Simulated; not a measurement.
# Bi2Sb: a trial structure relaxed, part 2 of 2

Aim: relax Bi2Sb from this start, marcasite type (Pnnm, No. 58), and see where it ends.

DFT PBE, scalar-relativistic, plane waves, PAW. The steps go on from the part before.

## (4) Full relaxation

Contents of input.yaml:

```yaml
crystal:
  lattice:
    - [6.0288942598, 0.0, 0.0]
    - [0.0, 7.9044743119, 0.0]
    - [0.0, 0.0, 4.679503388]
  atoms:
    - { symbol: Sb, position: [0.0, 0.0, 0.0] }
    - { symbol: Sb, position: [0.5, 0.5, 0.5] }
    - { symbol: Bi, position: [0.1865086036, 0.3738047054, 0.0] }
    - { symbol: Bi, position: [0.8134913964, 0.6261952946, 0.0] }
    - { symbol: Bi, position: [0.6865086036, 0.1261952946, 0.5] }
    - { symbol: Bi, position: [0.3134913964, 0.8738047054, 0.5] }
basis:
  ecutwfc: 420
kpoints:
  mp_grid: { grid: [6, 6, 8] }
hamiltonian:
  xc: pbe
scf:
  occupations: { method: gaussian, width: 0.1 }
output:
  forces: true
  stress: true
  eigenvalues: true
relax:
  adjacent_minimum: "off"
  f_tol: 0.01
  max_steps: 80
  cell: { stress_tol: 0.05 }
```

On the command line:

```sh
> dft run input.yaml --threads 1 --pin off --max-ram 2560MiB --backend cpu --events-out ev --progress --plain --runs-dir out
```

Log:

```text
Warning: RAYON_NUM_THREADS=1 ignored (pool sized by the plan → 1); use --threads N
Engine: dft, aarch64-unknown-linux-gnu
Pseudopotentials: kind: paw
Pseudopotential: Sb, paw, valence charge 15, recommended cutoff 420 eV (normal), Sb.paw
Pseudopotential: Bi, paw, valence charge 15, recommended cutoff 420 eV (normal), Bi.paw
Functional definition: PBE
  parameter kappa = 0.804
  parameter beta = 0.06672455060314922
  exchange = pbe_x(kappa = kappa, mu = beta*pi^2/3)
  correlation = pbe_c(beta = beta)
Crystal: 6 atoms, lattice volume = 223.003 Å³
Basis set: ecut = 420 eV, 4389 PW (Γ), exchange–correlation on 90×108×64 points (8 copies of the dense FFT grid, shifted against one another)
Bands: 54, of which v1, the nominal top of the filled ones, is band 45 counted from 1 (44 counted from 0)
Symmetry: 8 space group operations
Space group: Pnnm (ITA 58), of the structure as read, at distance tolerance 6.1e-5 Å
k-points: 80 of 288
Non-local potential: Sb, projectors of the file, l = 0: 2, l = 1: 2, l = 2: 2, l = 3: 2
Non-local potential: Bi, projectors of the file, l = 0: 2, l = 1: 2, l = 2: 2, l = 3: 2
PAW form: soft (Blöchl's): semilocal exchange-correlation on the pseudo side does not see the compensation charge
PAW one-centre angular grid: Sb, 590 points (default); XC on 64 Gauss nodes
PAW one-centre angular grid: Bi, 590 points (default); XC on 64 Gauss nodes
Initial density: superposition of atomic densities (neutral atoms: chi_scale 0, normalization atom), corrected by the library's trained network
Initial wavefunctions: pseudopotential atomic-orbital guess
Functional: x = pbe(κ = 0.804, μ = 0.2195149727645171), c = pbe(β = 0.06672455060314922)
SCF iter   1: F=—  HF=-62554.240116 eV  |F-HF|=—  |Δ(HF+E_count)|=         —  Δρ=1.17e-3  dr2=4.14e-3  ethr=1.77e-3  ⟨swp⟩=7.1  Hψ=17805  notcnv=0
preconditioner: auto → LDOS  [metal: Δε(μ)=0.029 eV  Ē_g=7.662 eV  σ=0.100 eV  W_gap=0.16  n_scr=50 (ndim 8)  ℏωp=13.6 eV  f_vac=0.019  D(μ)=2.55/eV (n_scr^D=10)  β→1.0]
SCF iter   2: F=—  HF=-62554.238361 eV  |F-HF|=—  |Δ(HF+E_count)|=   1.76e-3  Δρ=5.96e-4  dr2=7.61e-4  ethr=4.60e-6  ⟨swp⟩=2.1  Hψ=8671  notcnv=0  defer=2
SCF iter   3: F=—  HF=-62554.238095 eV  |F-HF|=—  |Δ(HF+E_count)|=   2.65e-4  Δρ=1.38e-4  dr2=5.60e-5  ethr=8.45e-7  ⟨swp⟩=2.0  Hψ=7701  notcnv=0  defer=2
SCF iter   4: F=—  HF=-62554.238143 eV  |F-HF|=—  |Δ(HF+E_count)|=   4.78e-5  Δρ=3.28e-5  dr2=2.84e-6  ethr=6.22e-8  ⟨swp⟩=2.0  Hψ=7712  notcnv=0  defer=2
SCF iter   5: F=—  HF=-62554.238144 eV  |F-HF|=—  |Δ(HF+E_count)|=   1.02e-6  Δρ=1.37e-5  dr2=5.95e-7  ethr=3.15e-9  ⟨swp⟩=2.0  Hψ=6916  notcnv=0  defer=2
SCF iter   6: F=-62554.238144 eV  HF=-62554.238144 eV  |F-HF|=1.08e-8  |Δ(HF+E_count)|=   1.28e-7  Δρ=2.48e-6  dr2=1.21e-8  ethr=1.11e-10  ⟨swp⟩=9.1  Hψ=22559  notcnv=0
SCF 1 converged in 6 iterations: F = -62554.238144 eV  dr2 = 1.21e-8
relax step   1: F+E_penalty+E_count = -62554.23814405 eV  Δ(F+E_penalty+E_count) = +0.000e0 eV  max|allowed force component| = 5.418e-2 eV/Å  Δτ_max = 0.0000 Å  P = +0.057 GPa  Ω = 223.003 Å³  (6 SCF iters, dr2 threshold 1.00e-7 eV, accepted)
Crystal: 6 atoms, lattice volume = 223.544 Å³
Basis set: ecut = 420 eV, 4417 PW (Γ), exchange–correlation on 90×108×64 points (8 copies of the dense FFT grid, shifted against one another)
Initial density: handed on by an earlier stage of this run
Initial wavefunctions: those handed on with the density
iter 1 solved again at ethr=2.13e-7 eV; its pass at ethr=3.10e-3 eV (dr2=1.92e-4 eV) is discarded
SCF iter   1: F=—  HF=-62554.241282 eV  |F-HF|=—  |Δ(HF+E_count)|=         —  Δρ=2.72e-4  dr2=1.60e-4  ethr=2.13e-7  ⟨swp⟩=3.9  Hψ=25373  notcnv=0
preconditioner: auto → LDOS  [metal: Δε(μ)=0.058 eV  Ē_g=7.654 eV  σ=0.100 eV  W_gap=0.30  n_scr=50 (ndim 8)  ℏωp=13.6 eV  f_vac=0.019  D(μ)=2.59/eV (n_scr^D=10)  β→1.0]
SCF iter   2: F=—  HF=-62554.241257 eV  |F-HF|=—  |Δ(HF+E_count)|=   2.43e-5  Δρ=1.10e-4  dr2=3.12e-5  ethr=1.78e-7  ⟨swp⟩=2.0  Hψ=7126  notcnv=0
SCF iter   3: F=—  HF=-62554.241253 eV  |F-HF|=—  |Δ(HF+E_count)|=   4.35e-6  Δρ=5.24e-5  dr2=8.37e-6  ethr=3.47e-8  ⟨swp⟩=2.0  Hψ=7131  notcnv=0
SCF iter   4: F=—  HF=-62554.241251 eV  |F-HF|=—  |Δ(HF+E_count)|=   2.37e-6  Δρ=1.69e-5  dr2=9.12e-7  ethr=9.29e-9  ⟨swp⟩=2.0  Hψ=6463  notcnv=0
SCF iter   5: F=-62554.241250 eV  HF=-62554.241250 eV  |F-HF|=1.88e-8  |Δ(HF+E_count)|=   2.19e-7  Δρ=3.27e-6  dr2=2.95e-8  ethr=2.16e-10  ⟨swp⟩=7.0  Hψ=18788  notcnv=0
SCF 2 converged in 5 iterations: F = -62554.241250 eV  dr2 = 2.95e-8
relax step   2: F+E_penalty+E_count = -62554.24125034 eV  Δ(F+E_penalty+E_count) = -3.106e-3 eV  max|allowed force component| = 3.830e-2 eV/Å  Δτ_max = 0.0127 Å  P = -0.052 GPa  Ω = 223.544 Å³  energy of the carried Pulay correction = -9.139e-5 eV  (5 SCF iters, dr2 threshold 1.94e-7 eV, accepted)
Crystal: 6 atoms, lattice volume = 223.309 Å³
Basis set: ecut = 420 eV, 4409 PW (Γ), exchange–correlation on 90×108×64 points (8 copies of the dense FFT grid, shifted against one another)
iter 1 solved again at ethr=1.04e-7 eV; its pass at ethr=3.10e-3 eV (dr2=9.35e-5 eV) is discarded
SCF iter   1: F=—  HF=-62554.242916 eV  |F-HF|=—  |Δ(HF+E_count)|=         —  Δρ=1.53e-4  dr2=5.77e-5  ethr=1.04e-7  ⟨swp⟩=3.5  Hψ=23348  notcnv=0
preconditioner: auto → LDOS  [metal: Δε(μ)=0.032 eV  Ē_g=7.657 eV  σ=0.100 eV  W_gap=0.18  n_scr=50 (ndim 8)  ℏωp=13.6 eV  f_vac=0.017  D(μ)=2.70/eV (n_scr^D=10)  β→1.0]
SCF iter   2: F=—  HF=-62554.242977 eV  |F-HF|=—  |Δ(HF+E_count)|=   6.07e-5  Δρ=3.53e-5  dr2=3.60e-6  ethr=6.41e-8  ⟨swp⟩=2.0  Hψ=5532  notcnv=0
SCF iter   3: F=—  HF=-62554.242977 eV  |F-HF|=—  |Δ(HF+E_count)|=   2.79e-7  Δρ=2.11e-5  dr2=1.48e-6  ethr=4.00e-9  ⟨swp⟩=2.0  Hψ=7140  notcnv=0
SCF iter   4: F=—  HF=-62554.242976 eV  |F-HF|=—  |Δ(HF+E_count)|=   4.03e-7  Δρ=4.72e-6  dr2=9.54e-8  ethr=1.64e-9  ⟨swp⟩=2.0  Hψ=7100  notcnv=0
SCF iter   5: F=-62554.242976 eV  HF=-62554.242976 eV  |F-HF|=5.78e-9  |Δ(HF+E_count)|=   1.74e-8  Δρ=1.70e-6  dr2=1.00e-8  ethr=1.02e-10  ⟨swp⟩=6.7  Hψ=15957  notcnv=0
SCF 3 converged in 5 iterations: F = -62554.242976 eV  dr2 = 1.00e-8
relax step   3: F+E_penalty+E_count = -62554.24297648 eV  Δ(F+E_penalty+E_count) = -1.726e-3 eV  max|allowed force component| = 1.832e-2 eV/Å  Δτ_max = 0.0079 Å  P = -0.030 GPa  Ω = 223.309 Å³  energy of the carried Pulay correction = -5.177e-5 eV  (5 SCF iters, dr2 threshold 9.17e-8 eV, accepted)
[... from here on, the SCF cycles and remarks between the steps are left out ...]
relax step   4: F+E_penalty+E_count = -62554.24631950 eV  Δ(F+E_penalty+E_count) = -3.343e-3 eV  max|allowed force component| = 1.386e-2 eV/Å  Δτ_max = 0.0242 Å  P = -0.011 GPa  Ω = 222.410 Å³  energy of the carried Pulay correction = +1.003e-4 eV  (6 SCF iters, dr2 threshold 2.10e-8 eV, accepted)
relax step   5: F+E_penalty+E_count = -62554.26009391 eV  Δ(F+E_penalty+E_count) = -1.377e-2 eV  max|allowed force component| = 1.280e-1 eV/Å  Δτ_max = 0.0608 Å  P = +0.008 GPa  Ω = 219.284 Å³  energy of the carried Pulay correction = +6.341e-4 eV  (7 SCF iters, dr2 threshold 4.25e-8 eV, accepted)
relax step   6: F+E_penalty+E_count = -62554.27679401 eV  Δ(F+E_penalty+E_count) = -1.670e-2 eV  max|allowed force component| = 1.945e-1 eV/Å  Δτ_max = 0.0457 Å  P = +0.022 GPa  Ω = 215.180 Å³  energy of the carried Pulay correction = +1.346e-3 eV  (5 SCF iters, dr2 threshold 6.00e-7 eV, accepted)
relax step   7: F+E_penalty+E_count = -62554.28007671 eV  Δ(F+E_penalty+E_count) = -3.283e-3 eV  max|allowed force component| = 1.550e-1 eV/Å  Δτ_max = 0.0476 Å  P = +0.206 GPa  Ω = 214.483 Å³  energy of the carried Pulay correction = +1.468e-3 eV  (5 SCF iters, dr2 threshold 6.00e-7 eV, accepted)
relax step   8: F+E_penalty+E_count = -62554.28686030 eV  Δ(F+E_penalty+E_count) = -6.784e-3 eV  max|allowed force component| = 2.265e-2 eV/Å  Δτ_max = 0.0252 Å  P = -0.059 GPa  Ω = 215.873 Å³  energy of the carried Pulay correction = +1.225e-3 eV  (5 SCF iters, dr2 threshold 6.00e-7 eV, accepted)
relax step   9: F+E_penalty+E_count = -62554.28779143 eV  Δ(F+E_penalty+E_count) = -9.311e-4 eV  max|allowed force component| = 2.395e-3 eV/Å  Δτ_max = 0.0053 Å  P = +0.004 GPa  Ω = 215.498 Å³  energy of the carried Pulay correction = +1.290e-3 eV  (5 SCF iters, dr2 threshold 3.21e-8 eV, accepted)
relax step  10: F+E_penalty+E_count = -62554.28790328 eV  Δ(F+E_penalty+E_count) = -1.119e-4 eV  max|allowed force component| = 3.675e-3 eV/Å  Δτ_max = 0.0019 Å  P = +0.009 GPa  Ω = 215.420 Å³  energy of the carried Pulay correction = +1.304e-3 eV  (7 SCF iters, accepted)
Basis set: ecut = 420 eV, 4211 PW (Γ), exchange–correlation on 90×108×60 points (8 copies of the dense FFT grid, shifted against one another)
Initial wavefunctions: pseudopotential atomic-orbital guess (no wavefunctions were taken with the density)
iter 1 solved again at ethr=1.62e-7 eV; its pass at ethr=3.10e-3 eV (dr2=1.46e-4 eV) is discarded
SCF iter   1: F=—  HF=-62554.279963 eV  |F-HF|=—  |Δ(HF+E_count)|=         —  Δρ=5.29e-4  dr2=1.69e-5  ethr=1.62e-7  ⟨swp⟩=4.0  Hψ=30449  notcnv=0
SCF iter   2: F=—  HF=-62554.285499 eV  |F-HF|=—  |Δ(HF+E_count)|=   5.54e-3  Δρ=2.68e-4  dr2=4.12e-6  ethr=1.87e-8  ⟨swp⟩=2.0  Hψ=5534  notcnv=0
SCF iter   3: F=—  HF=-62554.287496 eV  |F-HF|=—  |Δ(HF+E_count)|=   2.00e-3  Δρ=9.84e-6  dr2=2.73e-8  ethr=4.57e-9  ⟨swp⟩=2.0  Hψ=5529  notcnv=0
SCF iter   4: F=—  HF=-62554.287498 eV  |F-HF|=—  |Δ(HF+E_count)|=   2.14e-6  Δρ=1.30e-6  dr2=7.48e-9  ethr=3.03e-11  ⟨swp⟩=2.0  Hψ=7733  notcnv=0
SCF iter   5: F=—  HF=-62554.287498 eV  |F-HF|=—  |Δ(HF+E_count)|=   3.57e-9  Δρ=6.52e-7  dr2=2.28e-9  ethr=8.31e-12  ⟨swp⟩=2.4  Hψ=5544  notcnv=0
SCF iter   6: F=—  HF=-62554.287498 eV  |F-HF|=—  |Δ(HF+E_count)|=  5.82e-10  Δρ=2.86e-7  dr2=3.56e-10  ethr=2.53e-12  ⟨swp⟩=2.0  Hψ=5312  notcnv=0
SCF iter   7: F=-62554.287498 eV  HF=-62554.287498 eV  |F-HF|=0.00e0  |Δ(HF+E_count)|=  1.89e-10  Δρ=6.32e-8  dr2=1.35e-11  ethr=1.00e-12  ⟨swp⟩=5.8  Hψ=17074  notcnv=0
SCF 11 converged in 7 iterations: F = -62554.287498 eV  dr2 = 1.35e-11
relax step  11: F+E_penalty+E_count = -62554.28749775 eV  Δ(F+E_penalty+E_count) = +4.055e-4 eV  max|allowed force component| = 3.593e-3 eV/Å  Δτ_max = 0.0000 Å  P = +0.006 GPa  Ω = 215.420 Å³  stress off target by 1.89e-2 GPa  SCF on the basis re-selected at this cell (its energy is not comparable with the rows above)  (7 SCF iters)
basis re-selected at this cell: Δ(F+E_penalty+E_count) = +4.055e-4 eV, ΔP = -0.004 GPa vs the last step (what re-selecting the basis moved, of the pressure what is left beyond the Pulay correction that the steps carried, after the strain that the cell walked since its last selection, with what the two solves' SCF thresholds leave and, on support functions, any second-order correction that the steps lacked; it is no measure of the basis error at this ecutwfc). The dense FFT grid was sized anew with the basis: this SCF ran on 45×54×30 points, the steps before it on 45×54×32, so part of this shift can come from that change (see relax.cell in the input reference). This SCF's stress stands 1.89e-2 GPa from its target on what of the cell is left free (relax.cell.stress_tol is 5.00e-2 GPa) and its largest allowed force component is 3.59e-3 eV/Å (relax.f_tol is 1.00e-2 eV/Å): within both
SCF converged after 7 iterations
Free energy (F): -62554.287498 eV
Harris-Foulkes:  -62554.287498 eV  (|F-HF|=0.00e0)
Internal energy: -62554.267630 eV  (E = F + TS)
E sigma→0 (E₀):  -62554.277564 eV
Entropy (-TS):   -0.019868 eV (-3.311 meV/atom)
Fermi energy:    8.850787 eV
--- Per-component energies (eV) ---
  E_band       = -855.151758
  E_kinetic    = 1619.809267
  E_local      = -9850.646531  (includes V_loc(G=0)·N_el)
  E_nonlocal   = 2961.815581
  E_hartree    = 3655.916920
  E_xc         = -879.693204
  E_vxc        = -766.298476  (∫ρ·V_xc dr)
  E_paw        = -51802.478470  (= ΣΔE_a)
  E_vpaw       = -2131.663972  (= ΣTr[D̂ρ^β])
  E_aug_tail   = -0.001755  (compensation charges beyond the density's cutoff)
  E_ewald      = -8258.989437
  E_smearing   = -0.019868  (= −TS)
  E_closure    = 0.000000  (closes the sum)
  Σ components = -62554.287498   (vs F -62554.287498, Δ=0.00e0)
--- Forces (eV/Å), atoms counted from 1 ---
  atom   1  Sb     0.00000000     0.00000000     0.00000000
  atom   2  Sb     0.00000000     0.00000000     0.00000000
  atom   3  Bi    -0.00359284     0.00094176     0.00000000
  atom   4  Bi     0.00359284    -0.00094176     0.00000000
  atom   5  Bi    -0.00359284    -0.00094176     0.00000000
  atom   6  Bi     0.00359284     0.00094176     0.00000000
  max |Σ_I F_I| component: 4.34e-19 eV/Å
--- Stress (GPa, compression-positive) ---
        0.018866       0.000000       0.000000
        0.000000      -0.011012       0.000000
        0.000000       0.000000       0.009604
  P = ⅓ Tr σ = 0.0058 GPa (0.058 kbar)
--- Band table (eV; the first three rows and the last of 80) ---
  k-point 0: bands = ["-20.2206", "-20.2200", "-20.2148", "-20.2147", "-20.2033", "-20.2031", "-20.1928", "-20.1925", "-20.1922", "-20.1920", "-14.0440", "-14.0398", "-13.9522", "-13.9456", "-13.9307", "-13.9230", "-13.9063", "-13.9022", "-13.8977", "-13.8962", "-13.8931", "-13.8922", "-13.8913", "-13.8854", "-13.8669", "-13.8649", "-13.8420", "-13.8418", "-13.7980", "-13.7913", "-3.7547", "-2.4891", "-1.6388", "-1.2834", "-0.4429", "1.1708", "4.8115", "5.1824", "5.8036", "7.1228", "7.7474", "8.3134", "8.4796", "8.9456", "9.2903", "10.0860", "10.2747", "10.5500", "10.9880", "11.0529", "11.7295", "12.0366", "12.1001", "13.1100"]
  k-point 1: bands = ["-20.2205", "-20.2200", "-20.2148", "-20.2146", "-20.2036", "-20.2034", "-20.1925", "-20.1923", "-20.1916", "-20.1914", "-14.0431", "-14.0393", "-13.9517", "-13.9456", "-13.9318", "-13.9247", "-13.9031", "-13.8992", "-13.8982", "-13.8962", "-13.8938", "-13.8925", "-13.8897", "-13.8871", "-13.8664", "-13.8647", "-13.8429", "-13.8428", "-13.7961", "-13.7899", "-3.6492", "-2.4111", "-1.5591", "-1.2190", "-0.4450", "1.1251", "4.9360", "5.2336", "5.7304", "6.7085", "7.3310", "7.8139", "8.2575", "8.2885", "9.4238", "9.5334", "10.2824", "10.5444", "10.7482", "11.2271", "11.5499", "12.1921", "12.3781", "13.0610"]
  k-point 2: bands = ["-20.2204", "-20.2200", "-20.2147", "-20.2146", "-20.2043", "-20.2042", "-20.1931", "-20.1930", "-20.1889", "-20.1887", "-14.0408", "-14.0380", "-13.9505", "-13.9458", "-13.9341", "-13.9286", "-13.9027", "-13.9003", "-13.8960", "-13.8953", "-13.8921", "-13.8906", "-13.8881", "-13.8840", "-13.8654", "-13.8644", "-13.8452", "-13.8451", "-13.7911", "-13.7864", "-3.3462", "-2.2300", "-1.3446", "-1.0583", "-0.4557", "0.9319", "5.2775", "5.2945", "5.3056", "6.3028", "6.6321", "7.0004", "7.4750", "7.8803", "8.3601", "9.1784", "9.3996", "10.3814", "10.9697", "11.4181", "11.4294", "12.1199", "12.4998", "13.3788"]
  k-point 79: bands = ["-20.2201", "-20.2201", "-20.2146", "-20.2146", "-20.2053", "-20.2053", "-20.1940", "-20.1940", "-20.1850", "-20.1850", "-14.0358", "-14.0358", "-13.9484", "-13.9484", "-13.9355", "-13.9355", "-13.9100", "-13.9100", "-13.8963", "-13.8963", "-13.8817", "-13.8817", "-13.8793", "-13.8793", "-13.8638", "-13.8638", "-13.8482", "-13.8482", "-13.7833", "-13.7833", "-2.1397", "-2.1397", "-1.4109", "-1.4109", "0.1895", "0.1895", "4.6016", "4.6016", "5.5662", "5.5662", "6.2356", "6.2356", "7.7386", "7.7386", "8.3663", "8.3663", "10.5568", "10.5568", "10.6888", "10.6888", "11.5981", "11.5981", "11.7113", "11.7113"]
--- Relaxed structure (10 steps of the walk, 10 accepted, 1 SCFs on fresh bases) ---
  F+E_penalty+E_count = -62554.28749775 eV   max|allowed force component| = 3.593e-3 eV/Å   (the final SCF, on the basis selected at the relaxed cell)
  cell:  # Å, volume = 215.4204 Å³
    - [6.487343575686057, 0.0, 0.0]
    - [0.0, 8.072768357013581, 0.0]
    - [0.0, 0.0, 4.113366757053125]
  atoms:
    - { symbol: Sb, position: [4.3160239702919113e-19, 7.772575465900149e-20, 0.0] }
    - { symbol: Sb, position: [0.5, 0.5, 0.5] }
    - { symbol: Bi, position: [0.17105914922602844, 0.36907114240479033, 0.0] }
    - { symbol: Bi, position: [0.8289408507739717, 0.6309288575952096, 0.0] }
    - { symbol: Bi, position: [0.6710591492260283, 0.13092885759520964, 0.5] }
    - { symbol: Bi, position: [0.32894085077397156, 0.8690711424047904, 0.5] }
```

It took 9.9 min on 1 thread of Arm Neoverse V2, shared host; peak memory 0.89 GiB.

The steps of the relaxation:

```csv
step,E - E(step 1) (eV/cell),largest force component (eV/Å),pressure (GPa),volume (Å³)
1,0.0000,0.0542,0.06,223.00
2,-0.0031,0.0383,-0.05,223.54
3,-0.0048,0.0183,-0.03,223.31
4,-0.0082,0.0139,-0.01,222.41
5,-0.0219,0.1280,0.01,219.28
6,-0.0386,0.1945,0.02,215.18
7,-0.0419,0.1550,0.21,214.48
8,-0.0487,0.0227,-0.06,215.87
9,-0.0496,0.0024,0.00,215.50
10,-0.0498,0.0037,0.01,215.42
11,-0.0494,0.0036,0.01,215.42
```

Step 1 is the start. Step 11 repeats the geometry before it on a plane-wave basis chosen anew for that cell, so its energy need not be comparable with the rows above.

|  | before | after | change |
| --- | --- | --- | --- |
| a (Å) | 6.029 | 6.487 | +7.6 % |
| b (Å) | 7.904 | 8.073 | +2.1 % |
| c (Å) | 4.680 | 4.113 | -12.1 % |
| volume (Å³/atom) | 37.17 | 35.90 | -3.4 % |
| shortest distance (Å) | 3.006 | 3.065 | +2.0 % |
| space group (0.01 Å) | Pnnm | Pnnm | same |

Forces and stress were held to the start's 8 operations: a distortion of lower symmetry was not tested.

## (5) Relaxing again on a mesh for the new cell

Contents of input.yaml:

```yaml
crystal:
  lattice:
    - [6.4873435757, 0.0, 0.0]
    - [0.0, 8.072768357, 0.0]
    - [0.0, 0.0, 4.1133667571]
  atoms:
    - { symbol: Sb, position: [0.0, 0.0, 0.0] }
    - { symbol: Sb, position: [0.5, 0.5, 0.5] }
    - { symbol: Bi, position: [0.1710591492, 0.3690711424, 0.0] }
    - { symbol: Bi, position: [0.8289408508, 0.6309288576, 0.0] }
    - { symbol: Bi, position: [0.6710591492, 0.1309288576, 0.5] }
    - { symbol: Bi, position: [0.3289408508, 0.8690711424, 0.5] }
basis:
  ecutwfc: 420
kpoints:
  mp_grid: { grid: [6, 6, 10] }
hamiltonian:
  xc: pbe
scf:
  occupations: { method: gaussian, width: 0.1 }
output:
  forces: true
  stress: true
  eigenvalues: true
relax:
  adjacent_minimum: "off"
  f_tol: 0.01
  max_steps: 80
  cell: { stress_tol: 0.05 }
```

On the command line:

```sh
> dft run input.yaml --threads 1 --pin off --max-ram 2560MiB --backend cpu --events-out ev --progress --plain --runs-dir out
```

Log, shortened:

```text
Warning: RAYON_NUM_THREADS=1 ignored (pool sized by the plan → 1); use --threads N
[...]
[... 4 set-up lines as earlier in the session ...]
[...]
Crystal: 6 atoms, lattice volume = 215.420 Å³
Basis set: ecut = 420 eV, 4211 PW (Γ), exchange–correlation on 90×108×60 points (8 copies of the dense FFT grid, shifted against one another)
Bands: 54, of which v1, the nominal top of the filled ones, is band 45 counted from 1 (44 counted from 0)
[... 1 set-up line as earlier in the session ...]
Space group: Pnnm (ITA 58), of the structure as read, at distance tolerance 6.0e-5 Å
k-points: 96 of 360
[...]
SCF iter   1: F=—  HF=-62554.288295 eV  |F-HF|=—  |Δ(HF+E_count)|=         —  Δρ=1.39e-3  dr2=6.51e-3  ethr=1.77e-3  ⟨swp⟩=7.3  Hψ=21356  notcnv=0
[...]
        0.000000      -0.042994       0.000000
        0.000000       0.000000       0.047830
  P = ⅓ Tr σ = 0.0165 GPa (0.165 kbar)
--- Band table (eV; the first three rows and the last of 96) ---
[...]
--- Relaxed structure (2 steps of the walk, 2 accepted, 1 SCFs on fresh bases) ---
  F+E_penalty+E_count = -62554.28612559 eV   max|allowed force component| = 9.322e-3 eV/Å   (the final SCF, on the basis selected at the relaxed cell)
  cell:  # Å, volume = 215.7499 Å³
    - [6.492559378868976, 0.0, 0.0]
    - [0.0, 8.059502565098555, 0.0]
    - [0.0, 0.0, 4.123124291804017]
  atoms:
    - { symbol: Sb, position: [2.2283433577685227e-20, 3.5814303909608374e-20, 0.0] }
    - { symbol: Sb, position: [0.5, 0.49999999999999994, 0.49999999999999994] }
    - { symbol: Bi, position: [0.17160612508198178, 0.3701639410990943, 0.0] }
    - { symbol: Bi, position: [0.8283938749180183, 0.6298360589009054, 0.0] }
    - { symbol: Bi, position: [0.6716061250819819, 0.12983605890090566, 0.49999999999999994] }
    - { symbol: Bi, position: [0.32839387491801825, 0.8701639410990942, 0.49999999999999994] }
```

It took 3.1 min on 1 thread of Arm Neoverse V2, shared host; peak memory 0.96 GiB.

Relaxation path:

```
step  E - E(step 1) (eV/cell)  largest force component (eV/Å)  pressure (GPa)  volume (Å³)
   1                   0.0000                          0.0291            0.00       215.42
   2                  -0.0005                          0.0093            0.02       215.75
   3                  -0.0006                          0.0093            0.02       215.75
```

Step 1 is the start. Step 3 repeats the geometry before it on a plane-wave basis chosen anew for that cell, so its energy need not be comparable with the rows above.

|  | before | after | change |
| --- | --- | --- | --- |
| a (Å) | 6.487 | 6.493 | +0.1 % |
| b (Å) | 8.073 | 8.060 | -0.2 % |
| c (Å) | 4.113 | 4.123 | +0.2 % |
| volume (Å³/atom) | 35.90 | 35.96 | +0.2 % |
| shortest distance (Å) | 3.065 | 3.057 | -0.3 % |
| space group (0.01 Å) | Pnnm | Pnnm | same |

The run keeps the 8 symmetry operations of the start, so it could not have lowered the symmetry.

## (6) Results

What follows sums up all 2 parts. Changes of volume or cell count from the first structure of part 1.

Formation energies count from the elements, computed with the same settings in runs not shown here.

| quantity | value |
| --- | --- |
| cell | a = 6.493 Å, b = 8.060 Å, c = 4.123 Å, α = 90.00°, β = 90.00°, γ = 90.00° |
| space group | Pnnm (No. 58) |
| volume | 35.96 Å³/atom |
| gap on the mesh | none (metal) |
| formation energy from the elements | +0.149 eV/atom |

What this shows: The space group stayed Pnnm, and from the first guess the volume went from 27.20 to 35.96 Å³/atom. The formation energy of +0.15 eV/atom is positive, so the elements lie lower than this structure; another structure of the compound can lie lower. Spin-orbit coupling is left out for Bi, Sb.
